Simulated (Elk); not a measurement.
# Ni (fcc type): the cost of one run

Computed with Elk 11.2.3 with local patches (DFT PBE, with the methods named in each step, unless a step's input says otherwise).

### Step 1. Starting point

It takes space group Fm-3m (No. 225, cubic). The conventional cell has a = 3.519 Å, b = 3.519 Å, c = 3.519 Å, α = 90.00°, β = 90.00°, γ = 90.00°. Around Ni (site symmetry m-3m) lie 12 Ni at 2.49 Å.

As a file:

```xyz
8
Lattice="0.0000 3.5194 3.5194 3.5194 0.0000 3.5194 3.5194 3.5194 0.0000" Properties=species:S:1:pos:R:3 pbc="T T T"
Ni    0.0000    0.0000    0.0000
Ni    1.7597    1.7597    0.0000
Ni    1.7597    0.0000    1.7597
Ni    3.5194    1.7597    1.7597
Ni    0.0000    1.7597    1.7597
Ni    1.7597    3.5194    1.7597
Ni    1.7597    1.7597    3.5194
Ni    3.5194    3.5194    3.5194
```

Elk's input and logs are in atomic units (hartree, bohr).

Atoms are numbered in the order of the input: Ni1, Ni2, Ni3, Ni4, Ni5, Ni6, Ni7, Ni8.

### Step 2. Ground state, Elk

Input file elk.in:

```
tasks
  0

xctype
  20

rgkmax
  7.0

gmaxvr
  12.0

lmaxapw
  8

lmaxo
  6

lmaxi
  3

nrmtscf
  1.5

nempty
  12

epspot
  1e-06

epsengy
  1e-05

maxscl
  120

lradstp
  4

swidth
  0.003

reducebf
  0.5

spinpol
  .true.

sppath
  './'

avec
  0.00000000000 6.65070674675 6.65070674675
  6.65070674675 0.00000000000 6.65070674675
  6.65070674675 6.65070674675 0.00000000000

atoms
  1
  'Ni.in'
  8
  0.000000000000 0.000000000000 0.000000000000   0.000 0.000 -0.500
  0.000000000000 0.000000000000 0.500000000000   0.000 0.000 -0.500
  0.000000000000 0.500000000000 0.000000000000   0.000 0.000 -0.500
  0.000000000000 0.500000000000 0.500000000000   0.000 0.000 -0.500
  0.500000000000 0.000000000000 0.000000000000   0.000 0.000 -0.500
  0.500000000000 0.000000000000 0.500000000000   0.000 0.000 -0.500
  0.500000000000 0.500000000000 0.000000000000   0.000 0.000 -0.500
  0.500000000000 0.500000000000 0.500000000000   0.000 0.000 -0.500

ngridk
  6 6 6
```

The species files are Elk's own, with the muffin-tin radius (rmt) typed in their fifth line:

```
Ni.in: 0.377964E-06    2.2300    41.5377    500    : rminsp, rmt, rmaxsp, nrmt
```

Run with:

```
OMP_NUM_THREADS=2 elk
```

Q: Estimate wall time and peak memory on 2 threads of Arm Neoverse N1, shared host.

About 11 min, with a peak of 0.2 GiB.
